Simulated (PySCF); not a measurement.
# CH₇FO₂Si₂: core binding energies at several levels of theory, part 2 of 4

PySCF 2.14.0. Atoms count from 0.

## 5. Core-electron binding energies: PBE0, X2C

The job: settings as JSON, then the geometry in Å.

```
{"job": {"kind": "xps", "xc": "PBE0"}, "charge": 0, "multiplicity": 1}
C     -2.018603    -0.399493     0.151498
Si    -0.623786     0.823533     0.044645
O      0.134268     1.090738     1.497686
O      0.507878     0.197814    -1.028772
Si     2.019210    -0.389442    -0.783171
F      2.016329    -1.103634     0.688886
H     -2.817223    -0.034122     0.815214
H     -2.451340    -0.576632    -0.845507
H     -1.660194    -1.365348     0.541140
H     -1.056484     2.155118    -0.443822
H      0.589897     0.332908     1.882186
H      2.325090    -1.429689    -1.793611
H      3.040185     0.686480    -0.735888
```

With the program's defaults for keys left out, this is: delta-SCF UKS PBE0, pcX-2 on the ionised atom, pcseg-1 elsewhere, spin-free X2C.

Standard output:

```text
ground state, core basis on atom 0 (C), 158 functions
  cycle   1  E = -872.29585591  |g| = 9.87e-01
  cycle   2  E = -872.08252513  |g| = 1.46e+00
  cycle   3  E = -872.47533156  |g| = 1.03e-01
  cycle   4  E = -872.47718124  |g| = 4.93e-02
  cycle   5  E = -872.47764861  |g| = 1.31e-02
  cycle   6  E = -872.47767948  |g| = 3.53e-03
  cycle   7  E = -872.47768127  |g| = 5.85e-04
  cycle   8  E = -872.47768093  |g| = 3.15e-04
  E(ground) = -872.47718749 Eh
hole in C 1s of atom 0
  cycle   1  E = -861.26532351  |g| = 1.51e+00
  cycle   2  E = -860.98820744  |g| = 1.53e+00
  cycle   3  E = -861.79516799  |g| = 2.52e-01
  cycle   4  E = -861.81398417  |g| = 1.33e-01
  cycle   5  E = -861.82040987  |g| = 1.94e-02
  cycle   6  E = -861.82056712  |g| = 4.06e-03
  cycle   7  E = -861.82057392  |g| = 2.92e-03
  cycle   8  E = -861.82057846  |g| = 8.57e-04
  cycle   9  E = -861.82057807  |g| = 5.72e-04
  cycle  10  E = -861.82057796  |g| = 1.80e-04
  E(ion) = -861.82004255 Eh   <S^2> = 0.7624   hole on atom = 1.000   binding energy = 289.996 eV
ground state, core basis on atom 1 (Si), 169 functions
  cycle   1  E = -872.55938217  |g| = 2.12e-01
  cycle   2  E = -872.55956478  |g| = 4.00e-02
  cycle   3  E = -872.55967097  |g| = 2.60e-02
  cycle   4  E = -872.55978905  |g| = 4.47e-03
  cycle   5  E = -872.55979166  |g| = 1.01e-03
  cycle   6  E = -872.55979250  |g| = 1.97e-04
  E(ground) = -872.55927377 Eh
hole in Si 1s of atom 1
  cycle   1  E = -803.66791685  |g| = 4.38e+00
  cycle   2  E = -804.09878089  |g| = 1.89e+00
  cycle   3  E = -804.55334216  |g| = 6.32e-01
  cycle   4  E = -804.70309494  |g| = 2.65e-01
  cycle   5  E = -804.72733453  |g| = 7.74e-02
  cycle   6  E = -804.72993838  |g| = 1.05e-02
  cycle   7  E = -804.72997106  |g| = 6.00e-03
  cycle   8  E = -804.72998568  |g| = 1.39e-03
  cycle   9  E = -804.72998676  |g| = 3.49e-04
  E(ion) = -804.72945837 Eh   <S^2> = 0.7516   hole on atom = 1.000   binding energy = 1845.743 eV
hole in Si 2p of atom 1
  cycle   1  E = -868.28299771  |g| = 1.23e+00
  cycle   2  E = -868.31795240  |g| = 9.44e-01
  cycle   3  E = -868.57554314  |g| = 2.39e-01
  cycle   4  E = -868.59718606  |g| = 8.54e-02
  cycle   5  E = -868.59953770  |g| = 2.64e-02
  cycle   6  E = -868.59984946  |g| = 5.05e-03
  cycle   7  E = -868.59986058  |g| = 1.09e-03
  cycle   8  E = -868.59986020  |g| = 6.18e-04
  cycle   9  E = -868.59986122  |g| = 1.72e-04
  E(ion) = -868.59931247 Eh   <S^2> = 0.7518   hole on atom = 1.002   binding energy = 107.756 eV
  2p3/2 = 107.499 eV   2p1/2 = 108.119 eV
ground state, core basis on atom 2 (O), 158 functions
  cycle   1  E = -872.50879384  |g| = 9.13e-02
  cycle   2  E = -872.50872378  |g| = 3.49e-02
  cycle   3  E = -872.50866851  |g| = 3.99e-02
  cycle   4  E = -872.50893487  |g| = 2.94e-03
  cycle   5  E = -872.50893719  |g| = 7.93e-04
  cycle   6  E = -872.50893659  |g| = 1.53e-04
  E(ground) = -872.50858188 Eh
hole in O 1s of atom 2
  cycle   1  E = -851.93554241  |g| = 2.23e+00
  cycle   2  E = -851.81097347  |g| = 1.98e+00
  cycle   3  E = -852.72174547  |g| = 2.82e-01
  cycle   4  E = -852.73515674  |g| = 1.58e-01
  cycle   5  E = -852.74449716  |g| = 2.71e-02
  cycle   6  E = -852.74472221  |g| = 1.08e-02
  cycle   7  E = -852.74477241  |g| = 2.27e-03
  cycle   8  E = -852.74477462  |g| = 1.16e-03
  cycle   9  E = -852.74477591  |g| = 3.98e-04
  E(ion) = -852.74436711 Eh   <S^2> = 0.7577   hole on atom = 1.000   binding energy = 537.812 eV
ground state, core basis on atom 3 (O), 158 functions
  cycle   1  E = -872.51147490  |g| = 1.06e-01
  cycle   2  E = -872.51042461  |g| = 9.89e-02
  cycle   3  E = -872.51189970  |g| = 4.07e-02
  cycle   4  E = -872.51218740  |g| = 6.08e-03
  cycle   5  E = -872.51219346  |g| = 1.38e-03
  cycle   6  E = -872.51219361  |g| = 1.32e-04
  E(ground) = -872.51176655 Eh
hole in O 1s of atom 3
  cycle   1  E = -851.93171639  |g| = 2.24e+00
  cycle   2  E = -851.69222548  |g| = 2.07e+00
  cycle   3  E = -852.72734168  |g| = 3.32e-01
  cycle   4  E = -852.74524940  |g| = 2.14e-01
  cycle   5  E = -852.76159999  |g| = 2.99e-02
  cycle   6  E = -852.76187904  |g| = 9.57e-03
  cycle   7  E = -852.76192015  |g| = 2.27e-03
  cycle   8  E = -852.76192261  |g| = 1.26e-03
  cycle   9  E = -852.76192270  |g| = 3.03e-04
  E(ion) = -852.76139359 Eh   <S^2> = 0.7579   hole on atom = 1.000   binding energy = 537.435 eV
ground state, core basis on atom 4 (Si), 169 functions
  cycle   1  E = -872.55843288  |g| = 2.25e-01
  cycle   2  E = -872.55696777  |g| = 1.27e-01
  cycle   3  E = -872.55778968  |g| = 1.04e-01
  cycle   4  E = -872.55976001  |g| = 1.10e-02
  cycle   5  E = -872.55977979  |g| = 2.83e-03
  cycle   6  E = -872.55978030  |g| = 2.52e-04
  E(ground) = -872.55940132 Eh
hole in Si 1s of atom 4
  cycle   1  E = -803.64338165  |g| = 4.38e+00
  cycle   2  E = -803.98839452  |g| = 1.93e+00
  cycle   3  E = -804.48565721  |g| = 7.00e-01
  cycle   4  E = -804.66253212  |g| = 3.11e-01
  cycle   5  E = -804.69438793  |g| = 8.06e-02
  cycle   6  E = -804.69695433  |g| = 2.47e-02
  cycle   7  E = -804.69716303  |g| = 7.89e-03
  cycle   8  E = -804.69718420  |g| = 2.13e-03
  cycle   9  E = -804.69718566  |g| = 5.37e-04
  cycle  10  E = -804.69718560  |g| = 1.83e-04
  E(ion) = -804.69683374 Eh   <S^2> = 0.7517   hole on atom = 1.000   binding energy = 1846.635 eV
hole in Si 2p of atom 4
  cycle   1  E = -868.25887470  |g| = 1.22e+00
  cycle   2  E = -868.31920259  |g| = 9.12e-01
  cycle   3  E = -868.53595015  |g| = 2.87e-01
  cycle   4  E = -868.56457889  |g| = 8.25e-02
  cycle   5  E = -868.56674152  |g| = 2.64e-02
  cycle   6  E = -868.56698627  |g| = 1.20e-02
  cycle   7  E = -868.56703846  |g| = 1.54e-03
  cycle   8  E = -868.56704066  |g| = 6.19e-04
  cycle   9  E = -868.56703997  |g| = 2.31e-04
  E(ion) = -868.56669790 Eh   <S^2> = 0.7519   hole on atom = 1.002   binding energy = 108.647 eV
  2p3/2 = 108.379 eV   2p1/2 = 109.001 eV
ground state, core basis on atom 5 (F), 158 functions
  cycle   1  E = -872.52898878  |g| = 1.11e-01
  cycle   2  E = -872.52888560  |g| = 4.47e-02
  cycle   3  E = -872.52884466  |g| = 4.79e-02
  cycle   4  E = -872.52918217  |g| = 3.56e-03
  cycle   5  E = -872.52918606  |g| = 1.18e-03
  cycle   6  E = -872.52918534  |g| = 1.02e-04
  E(ground) = -872.52942325 Eh
hole in F 1s of atom 5
  cycle   1  E = -846.20691425  |g| = 2.60e+00
  cycle   2  E = -846.37176292  |g| = 1.97e+00
  cycle   3  E = -847.09250283  |g| = 2.51e-01
  cycle   4  E = -847.09191544  |g| = 2.15e-01
  cycle   5  E = -847.10944815  |g| = 1.51e-02
  cycle   6  E = -847.10949719  |g| = 1.02e-02
  cycle   7  E = -847.10953401  |g| = 1.35e-03
  cycle   8  E = -847.10953606  |g| = 4.81e-04
  E(ion) = -847.11015437 Eh   <S^2> = 0.7550   hole on atom = 1.000   binding energy = 691.694 eV
```

Run time: 82 s. Hardware: 1 thread of Arm Neoverse V1, shared host; peak memory 0.74 GiB.

Binding energies by hole, beside the orbital energy of the ground state; the difference holds orbital relaxation and, for a density functional, its self-interaction error:

| hole | stands for | environment | ΔSCF (eV; 2p as the shell's mean) | −ε (eV) | ⟨S²⟩ |
| --- | --- | --- | --- | --- | --- |
| C1s on C0 | C0 | methyl carbon bonded to Si | 290.00 | 278.1 | 0.762 |
| Si1s on Si1 | Si1 | silicon bonded to C, 2 O, H | 1845.74 | 1807.6 | 0.752 |
| Si2p on Si1 | Si1 | silicon bonded to C, 2 O, H | 107.71 | 100.3 | 0.752 |
| O1s on O2 | O2 | oxygen bonded to Si, H | 537.81 | 523.0 | 0.758 |
| O1s on O3 | O3 | oxygen bonded to 2 Si | 537.44 | 523.2 | 0.758 |
| Si1s on Si4 | Si4 | silicon bonded to F, O, 2 H | 1846.63 | 1808.3 | 0.752 |
| Si2p on Si4 | Si4 | silicon bonded to F, O, 2 H | 108.59 | 101.0 | 0.752 |
| F1s on F5 | F5 | fluorine bonded to Si | 691.69 | 674.5 | 0.755 |

With the spin-orbit splitting: Si1 2p3/2 107.50, 2p1/2 108.12 eV; Si4 2p3/2 108.38, 2p1/2 109.00 eV. The table gives each 2p level as the mean over the whole 2p shell (two parts 2p3/2, one part 2p1/2), which differs a little from the single hole in the log.

## 6. Core-electron binding energies: PBE, X2C

Settings changed since step 5:

```diff
@@ -1,2 +1,2 @@
-{"job": {"kind": "xps", "xc": "PBE0"}, "charge": 0, "multiplicity": 1}
+{"job": {"kind": "xps", "xc": "PBE"}, "charge": 0, "multiplicity": 1}
 C     -2.018603    -0.399493     0.151498
```

Method: delta-SCF UKS PBE, pcX-2 on the ionised atom, pcseg-1 elsewhere, spin-free X2C.

Standard output:

```text
ground state, core basis on atom 0 (C), 158 functions
  cycle   1  E = -872.15790089  |g| = 1.17e+00
  cycle   2  E = -871.30181614  |g| = 2.36e+00
  cycle   3  E = -872.40575461  |g| = 2.42e-01
  cycle   4  E = -872.41642926  |g| = 1.25e-01
  cycle   5  E = -872.41929978  |g| = 4.08e-02
  cycle   6  E = -872.41961077  |g| = 1.21e-02
  cycle   7  E = -872.41964368  |g| = 2.96e-03
  cycle   8  E = -872.41964551  |g| = 1.26e-03
  cycle   9  E = -872.41964482  |g| = 3.00e-04
  E(ground) = -872.41896838 Eh
hole in C 1s of atom 0
  cycle   1  E = -861.21887515  |g| = 1.52e+00
  cycle   2  E = -860.39965722  |g| = 1.94e+00
  cycle   3  E = -861.71656485  |g| = 3.82e-01
  cycle   4  E = -861.73519482  |g| = 3.29e-01
  cycle   5  E = -861.77565304  |g| = 4.76e-02
  cycle   6  E = -861.77643932  |g| = 2.10e-02
  cycle   7  E = -861.77659581  |g| = 5.79e-03
  cycle   8  E = -861.77660762  |g| = 2.20e-03
  cycle   9  E = -861.77660715  |g| = 8.07e-04
  cycle  10  E = -861.77660810  |g| = 1.98e-04
  E(ion) = -861.77587719 Eh   <S^2> = 0.7602   hole on atom = 1.000   binding energy = 289.613 eV
ground state, core basis on atom 1 (Si), 169 functions
  cycle   1  E = -872.50097331  |g| = 2.72e-01
  cycle   2  E = -872.50097278  |g| = 6.33e-02
  cycle   3  E = -872.50104422  |g| = 5.08e-02
  cycle   4  E = -872.50151826  |g| = 1.24e-02
  cycle   5  E = -872.50154764  |g| = 3.61e-03
  cycle   6  E = -872.50155053  |g| = 4.83e-04
  E(ground) = -872.50086102 Eh
hole in Si 1s of atom 1
  cycle   1  E = -803.64468886  |g| = 4.42e+00
  cycle   2  E = -803.25823251  |g| = 2.51e+00
  cycle   3  E = -804.10987074  |g| = 1.06e+00
  cycle   4  E = -804.62422369  |g| = 4.84e-01
  cycle   5  E = -804.68057417  |g| = 2.94e-01
  cycle   6  E = -804.71594701  |g| = 6.66e-02
  cycle   7  E = -804.71722842  |g| = 3.63e-02
  cycle   8  E = -804.71769594  |g| = 8.60e-03
  cycle   9  E = -804.71772921  |g| = 2.73e-03
  cycle  10  E = -804.71773298  |g| = 7.25e-04
  cycle  11  E = -804.71773336  |g| = 2.96e-04
  E(ion) = -804.71702603 Eh   <S^2> = 0.7513   hole on atom = 1.000   binding energy = 1844.492 eV
hole in Si 2p of atom 1
  cycle   1  E = -868.23512714  |g| = 1.24e+00
  cycle   2  E = -867.95787684  |g| = 1.31e+00
  cycle   3  E = -868.48583737  |g| = 3.96e-01
  cycle   4  E = -868.54548160  |g| = 1.71e-01
  cycle   5  E = -868.55467798  |g| = 6.02e-02
  cycle   6  E = -868.55628631  |g| = 1.98e-02
  cycle   7  E = -868.55646029  |g| = 4.02e-03
  cycle   8  E = -868.55646374  |g| = 2.13e-03
  cycle   9  E = -868.55646513  |g| = 4.52e-04
  E(ion) = -868.55573251 Eh   <S^2> = 0.7512   hole on atom = 1.002   binding energy = 107.352 eV
  2p3/2 = 107.083 eV   2p1/2 = 107.712 eV
ground state, core basis on atom 2 (O), 158 functions
  cycle   1  E = -872.44996878  |g| = 1.15e-01
  cycle   2  E = -872.44957872  |g| = 5.81e-02
  cycle   3  E = -872.44909742  |g| = 7.94e-02
  cycle   4  E = -872.45018542  |g| = 9.07e-03
  cycle   5  E = -872.45020500  |g| = 2.53e-03
  cycle   6  E = -872.45020713  |g| = 5.93e-04
  cycle   7  E = -872.45020807  |g| = 5.18e-05
  E(ground) = -872.44971395 Eh
hole in O 1s of atom 2
  cycle   1  E = -851.88550089  |g| = 2.24e+00
  cycle   2  E = -849.62709762  |g| = 2.77e+00
  cycle   3  E = -852.47719620  |g| = 6.79e-01
  cycle   4  E = -852.55930495  |g| = 5.96e-01
  cycle   5  E = -852.68039320  |g| = 2.12e-01
  cycle   6  E = -852.69679241  |g| = 4.10e-02
  cycle   7  E = -852.69753413  |g| = 1.64e-02
  cycle   8  E = -852.69765989  |g| = 4.21e-03
  cycle   9  E = -852.69766592  |g| = 1.64e-03
  cycle  10  E = -852.69766731  |g| = 5.50e-04
  cycle  11  E = -852.69766659  |g| = 8.80e-05
  E(ion) = -852.69711084 Eh   <S^2> = 0.7562   hole on atom = 1.000   binding energy = 537.496 eV
ground state, core basis on atom 3 (O), 158 functions
  cycle   1  E = -872.45213121  |g| = 1.26e-01
  cycle   2  E = -872.44905680  |g| = 1.46e-01
  cycle   3  E = -872.45183465  |g| = 7.78e-02
  cycle   4  E = -872.45290216  |g| = 1.22e-02
  cycle   5  E = -872.45292594  |g| = 3.53e-03
  cycle   6  E = -872.45293188  |g| = 3.93e-04
  E(ground) = -872.45235118 Eh
hole in O 1s of atom 3
  cycle   1  E = -851.88221007  |g| = 2.26e+00
  cycle   2  E = -851.01562858  |g| = 2.51e+00
  cycle   3  E = -852.59990200  |g| = 5.64e-01
  cycle   4  E = -852.60784971  |g| = 5.32e-01
  cycle   5  E = -852.71166134  |g| = 9.06e-02
  cycle   6  E = -852.71429949  |g| = 3.93e-02
  cycle   7  E = -852.71497050  |g| = 8.70e-03
  cycle   8  E = -852.71499304  |g| = 4.24e-03
  cycle   9  E = -852.71499900  |g| = 5.57e-04
  cycle  10  E = -852.71499806  |g| = 1.33e-04
  E(ion) = -852.71429989 Eh   <S^2> = 0.7564   hole on atom = 1.000   binding energy = 537.100 eV
ground state, core basis on atom 4 (Si), 169 functions
  cycle   1  E = -872.49970874  |g| = 2.84e-01
  cycle   2  E = -872.49538052  |g| = 1.85e-01
  cycle   3  E = -872.49359975  |g| = 2.03e-01
  cycle   4  E = -872.50123783  |g| = 2.76e-02
  cycle   5  E = -872.50135827  |g| = 8.71e-03
  cycle   6  E = -872.50136983  |g| = 1.12e-03
  cycle   7  E = -872.50137159  |g| = 4.00e-04
  E(ground) = -872.50087256 Eh
hole in Si 1s of atom 4
  cycle   1  E = -803.62179362  |g| = 4.41e+00
  cycle   2  E = -801.43716268  |g| = 2.93e+00
  cycle   3  E = -798.55612050  |g| = 2.78e+00
  cycle   4  E = -804.53486899  |g| = 5.53e-01
  cycle   5  E = -804.56303530  |g| = 5.69e-01
  cycle   6  E = -804.66809227  |g| = 1.95e-01
  cycle   7  E = -804.68595131  |g| = 4.85e-02
  cycle   8  E = -804.68661977  |g| = 2.80e-02
  cycle   9  E = -804.68688628  |g| = 4.84e-03
  cycle  10  E = -804.68689568  |g| = 2.44e-03
  cycle  11  E = -804.68689806  |g| = 5.53e-04
  cycle  12  E = -804.68689842  |g| = 1.44e-04
  E(ion) = -804.68643676 Eh   <S^2> = 0.7513   hole on atom = 1.000   binding energy = 1845.325 eV
hole in Si 2p of atom 4
  cycle   1  E = -868.21244976  |g| = 1.23e+00
  cycle   2  E = -866.50989070  |g| = 1.79e+00
  cycle   3  E = -868.26712382  |g| = 6.92e-01
  cycle   4  E = -868.50465028  |g| = 1.91e-01
  cycle   5  E = -868.51418735  |g| = 1.69e-01
  cycle   6  E = -868.52316040  |g| = 7.16e-02
  cycle   7  E = -868.52516996  |g| = 2.07e-02
  cycle   8  E = -868.52531742  |g| = 7.23e-03
  cycle   9  E = -868.52533795  |g| = 2.05e-03
  cycle  10  E = -868.52534040  |g| = 5.75e-04
  cycle  11  E = -868.52533954  |g| = 2.20e-04
  E(ion) = -868.52489311 Eh   <S^2> = 0.7514   hole on atom = 1.002   binding energy = 108.192 eV
  2p3/2 = 107.911 eV   2p1/2 = 108.542 eV
ground state, core basis on atom 5 (F), 158 functions
  cycle   1  E = -872.46995884  |g| = 1.39e-01
  cycle   2  E = -872.46943819  |g| = 7.20e-02
  cycle   3  E = -872.46887715  |g| = 9.45e-02
  cycle   4  E = -872.47025524  |g| = 1.04e-02
  cycle   5  E = -872.47028165  |g| = 3.69e-03
  cycle   6  E = -872.47028504  |g| = 3.76e-04
  E(ground) = -872.47054080 Eh
hole in F 1s of atom 5
  cycle   1  E = -846.15353928  |g| = 2.62e+00
  cycle   2  E = -845.85794686  |g| = 2.37e+00
  cycle   3  E = -846.97403395  |g| = 4.94e-01
  cycle   4  E = -846.90030132  |g| = 6.34e-01
  cycle   5  E = -847.05900732  |g| = 6.88e-02
  cycle   6  E = -847.06025711  |g| = 4.55e-02
  cycle   7  E = -847.06102394  |g| = 1.11e-02
  cycle   8  E = -847.06107541  |g| = 2.75e-03
  cycle   9  E = -847.06108019  |g| = 8.14e-04
  cycle  10  E = -847.06108035  |g| = 1.17e-04
  E(ion) = -847.06185060 Eh   <S^2> = 0.7540   hole on atom = 1.000   binding energy = 691.406 eV
```

Wall time 40 s (1 thread of Arm Neoverse V1, shared host); peak memory 0.6 GiB.

Binding energies by hole, beside the orbital energy of the ground state; the difference holds orbital relaxation and, for a density functional, its self-interaction error:

| hole | stands for | environment | ΔSCF (eV; 2p as the shell's mean) | −ε (eV) | ⟨S²⟩ |
| --- | --- | --- | --- | --- | --- |
| C1s on C0 | C0 | methyl carbon bonded to Si | 289.61 | 268.9 | 0.760 |
| Si1s on Si1 | Si1 | silicon bonded to C, 2 O, H | 1844.49 | 1784.4 | 0.751 |
| Si2p on Si1 | Si1 | silicon bonded to C, 2 O, H | 107.29 | 94.8 | 0.751 |
| O1s on O2 | O2 | oxygen bonded to Si, H | 537.50 | 510.6 | 0.756 |
| O1s on O3 | O3 | oxygen bonded to 2 Si | 537.10 | 510.7 | 0.756 |
| Si1s on Si4 | Si4 | silicon bonded to F, O, 2 H | 1845.32 | 1785.0 | 0.751 |
| Si2p on Si4 | Si4 | silicon bonded to F, O, 2 H | 108.12 | 95.4 | 0.751 |
| F1s on F5 | F5 | fluorine bonded to Si | 691.41 | 660.5 | 0.754 |

With the spin-orbit splitting: Si1 2p3/2 107.08, 2p1/2 107.71 eV; Si4 2p3/2 107.91, 2p1/2 108.54 eV. The table gives each 2p level as the mean over the whole 2p shell (two parts 2p3/2, one part 2p1/2), which differs a little from the single hole in the log.

[end of part 2 of 4]
